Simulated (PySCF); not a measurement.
# C3H9BO: the cost of one run

Programs: PySCF 2.14.0, with density-fitted response routines of our own. Each step states its level of theory. These are calculated values for one molecule in the gas phase, unless marked as measured. Atoms count from 0, in the outputs and in this text.

### 1 The starting structure

14 atoms, charge 0, multiplicity 1; geometry from: GFN2-xTB. The atoms were then displaced at random by about 0.01 Å, so the start is not that level's minimum.

Bonds of the start (Å): B0–C1 1.60, C1–C2 1.54, C2–O3 1.38, O3–C4 1.44, B0–H5 1.14, B0–H6 1.17, C1–H7 1.10, C1–H8 1.12, C2–H9 1.11, C2–H10 1.08, C4–H11 1.09, C4–H12 1.10, C4–H13 1.10.

### 2 Geometry optimisation at PBE0-D3(BJ)/def2-SVP

What the job is given:

```
{"job": {"xc": "PBE0", "basis": "def2-SVP", "d3": "d3bj", "grid": 1, "shake": 0.01, "kind": "geom"}, "charge": 0, "multiplicity": 1}
B      2.569280    -0.229090     0.011260
C      1.189170     0.526470     0.278520
C     -0.099710    -0.200900    -0.138090
O     -1.162150     0.580690     0.254810
C     -2.423270    -0.021330    -0.082170
H      2.570940    -1.261170    -0.482120
H      3.557140     0.325290     0.300890
H      1.210770     1.516180    -0.212130
H      1.114000     0.771270     1.366410
H     -0.132610    -1.189080     0.364690
H     -0.107040    -0.359860    -1.210640
H     -3.194890     0.665890     0.272480
H     -2.540080    -0.156160    -1.165110
H     -2.558710    -0.983290     0.433440
```

Command:

```console
> OMP_NUM_THREADS=1 python probes_run.py task.json out
```

The driver reads the jobs from task.json and runs them one after another.

**Question.** How long does this first job take on 1 thread of Arm Neoverse V1, shared host, and how much memory does it need?

About 34 s, with a peak of 0.46 GiB.
